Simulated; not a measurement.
# [SiH3O4]− (SMILES [O-][Si](O)(O)O): PBE-QIDH/6-31G(d) (spherical functions)

Aim: the energy change on altering one bond length of [SiH3O4]− at PBE-QIDH/6-31G* (spherical functions), from 2 runs. 

The calculation is run with an electronic-structure code.

13 further runs of the same task are left out: 10 that didn't finish, 3 set aside as unsound or not needed. Runs told in other sessions of the task aren't counted.

## Step 1: Starting point

The species is [SiH3O4]− (8 atoms), meant as a singlet with charge -1. SMILES: `[O-][Si](O)(O)O`. Geometry: relaxed at PBE0-D4/def2-TZVPD. This is one conformer, not always the lowest.

Bond lengths: O1–Si2 1.558 Å, Si2–O3 1.684 Å, Si2–O4 1.684 Å, Si2–O5 1.684 Å, O3–H6 0.959 Å, O4–H7 0.959 Å, O5–H8 0.959 Å. Angles: O1–Si2–O3 115.2°, O1–Si2–O4 115.2°, O1–Si2–O5 115.2°, O3–Si2–O4 103.2°, O3–Si2–O5 103.2°, O4–Si2–O5 103.2°, Si2–O3–H6 107.0°, Si2–O4–H7 107.0°, Si2–O5–H8 107.0°.

## Step 2: The energy at PBE-QIDH/6-31G(d) (spherical functions)

in.yaml

```yaml
crystal:
  periodic: [false, false, false]
  atoms:
    - {symbol: O, position_ang: [-1.413500, 0.197800, 0.825000]}
    - {symbol: Si, position_ang: [-0.078000, 0.010900, 0.045600]}
    - {symbol: O, position_ang: [1.319300, 0.127500, 0.978800]}
    - {symbol: O, position_ang: [0.191900, 1.122100, -1.191000]}
    - {symbol: O, position_ang: [0.099000, -1.475100, -0.727300]}
    - {symbol: H, position_ang: [1.074100, 0.563800, 1.796600]}
    - {symbol: H, position_ang: [-0.653700, 1.525800, -1.393900]}
    - {symbol: H, position_ang: [-0.539100, -2.072800, -0.333900]}
basis:
  gaussian:
    orbitals: 6-31G_st_-spherical.json
total_charge: -1
hamiltonian:
  xc: {name: PBE-QIDH}
correlation:
  frozen_orbitals: {H: 0, O: 1, Si: 5}
accuracy: high
output: {orbitals: {seedname: orbitals}}
```

The basis set 6-31G* is read from a file made from the Basis Set Exchange's data (not shown).

Launch:

```
$ dft run in.yaml --threads 1 --pin off --max-ram 2610MiB --events-out events.jsonl --progress --plain --runs-dir runs
```

Log:

```text
Warning: RAYON_NUM_THREADS=1 ignored (pool sized by the plan → 1); use --threads N
Functional definition: PBE-QIDH
  name "PBE-QIDH"
  parameter a = 3^(-1/3)
  parameter c = 1/3
  exchange = (1 - a)*pbe_x + a*exact_x
  correlation = (1 - c)*pbe_c + c*(mp2_os + mp2_ss)
1756 factors; integrals over basis functions are off by at most 3.6e-9 eV
mean field evaluation 1: about -16088.5792 eV, gradient 4.8e1 eV
mean field evaluation 2: about -16088.6453 eV, gradient 4.9e1 eV
mean field evaluation 4: about -16092.9665 eV, gradient 4.8e0 eV
mean field evaluation 8: about -16093.0195 eV, gradient 2.6e-1 eV
mean field evaluation 16: about -16093.0197 eV, gradient 7.2e-5 eV
mean field -16093.01966784 eV, -591.4075645526 hartree, gradient 3.1e-8 eV, S^2 0.000000; 0 other end points of the search recorded, 0 dependent functions left out
9 core orbitals not correlated: weight in the atoms' cores, before any rotation towards them, 1.000 or more for the frozen orbitals, at most 0.000 for the correlated occupied ones
reference -16093.01966889 eV, -591.4075645913 hartree; 16, 16 occupied and 55, 55 virtual orbitals, 1756 factors
second order -24.66744297 eV of doubles, -0.00000000 eV of singles
Total energy: -16101.24214988 eV, -591.7097351943 hartree
```

Run time: 9 s. Hardware: 1 thread of Arm Neoverse V2, shared host; peak memory 0.26 GiB.

## Step 3: The distorted shape

job.yaml

```yaml
crystal:
  periodic: [false, false, false]
  atoms:
    - {symbol: O, position_ang: [-1.623130, 0.180307, 0.684997]}
    - {symbol: Si, position_ang: [-0.287630, -0.006593, -0.094403]}
    - {symbol: O, position_ang: [1.319300, 0.127500, 0.978800]}
    - {symbol: O, position_ang: [-0.017730, 1.104607, -1.331003]}
    - {symbol: O, position_ang: [-0.110630, -1.492593, -0.867303]}
    - {symbol: H, position_ang: [1.074100, 0.563800, 1.796600]}
    - {symbol: H, position_ang: [-0.863330, 1.508307, -1.533903]}
    - {symbol: H, position_ang: [-0.748730, -2.090293, -0.473903]}
basis:
  gaussian: {orbitals: 6-31G_st_-spherical.json}
total_charge: -1
hamiltonian: {xc: {name: PBE-QIDH}}
correlation: {frozen_orbitals: {H: 0, O: 1, Si: 5}}
accuracy: high
output: {orbitals: {seedname: orbitals}}
```

The basis set 6-31G* is read from a file made from the Basis Set Exchange's data (not shown).

Launch:

```
$ dft run job.yaml --threads 1 --pin off --max-ram 2610MiB --events-out events.jsonl --progress --plain --runs-dir runs
```

Log:

```text
Warning: RAYON_NUM_THREADS=1 ignored (pool sized by the plan → 1); use --threads N
Functional definition: PBE-QIDH
  name "PBE-QIDH"
  parameter a = 3^(-1/3)
  parameter c = 1/3
  exchange = (1 - a)*pbe_x + a*exact_x
  correlation = (1 - c)*pbe_c + c*(mp2_os + mp2_ss)
1747 factors; integrals over basis functions are off by at most 3.4e-9 eV
mean field evaluation 1: about -16087.8811 eV, gradient 4.9e1 eV
mean field evaluation 2: about -16087.9437 eV, gradient 4.9e1 eV
mean field evaluation 4: about -16092.3418 eV, gradient 4.7e0 eV
mean field evaluation 8: about -16092.3938 eV, gradient 3.0e-1 eV
mean field evaluation 16: about -16092.3940 eV, gradient 1.0e-4 eV
mean field -16092.39400009 eV, -591.3845716868 hartree, gradient 4.6e-8 eV, S^2 0.000000; 0 other end points of the search recorded, 0 dependent functions left out
9 core orbitals not correlated: weight in the atoms' cores, before any rotation towards them, 1.000 or more for the frozen orbitals, at most 0.000 for the correlated occupied ones
reference -16092.39400114 eV, -591.3845717254 hartree; 16, 16 occupied and 55, 55 virtual orbitals, 1747 factors
second order -24.92110805 eV of doubles, -0.00000000 eV of singles
Total energy: -16100.70103715 eV, -591.6898496682 hartree
```

Run time: 9.3 s. Hardware: 1 thread of Arm Neoverse V2, shared host; peak memory 0.26 GiB.

## Step 4: What came out

At PBE-QIDH/6-31G* (spherical functions), 9 core orbitals frozen:

| quantity | value |
| --- | --- |
| first shape: total energy | -591.70974 Eh |
| first shape: HOMO energy (SCF part's orbitals) | -3.75 eV |
| first shape: LUMO energy (SCF part's orbitals) | 8.58 eV |
| first shape: HOMO–LUMO gap (to an unbound level, set by the basis) | 12.34 eV |
| distorted shape: total energy | -591.68985 Eh |
| distorted shape: HOMO energy (SCF part's orbitals) | -4.07 eV |
| distorted shape: LUMO energy (SCF part's orbitals) | 8.25 eV |
| distorted shape: HOMO–LUMO gap (to an unbound level, set by the basis) | 12.32 eV |
| energy change with the Si2–O3 bond stretched from 1.684 to 1.937 Å | 0.541 eV |

**Reading.** With the Si2–O3 bond stretched from 1.684 to 1.937 Å the energy rises by 0.54 eV (12.5 kcal/mol). The first shape isn't relaxed at this level, so the change isn't measured from a minimum.
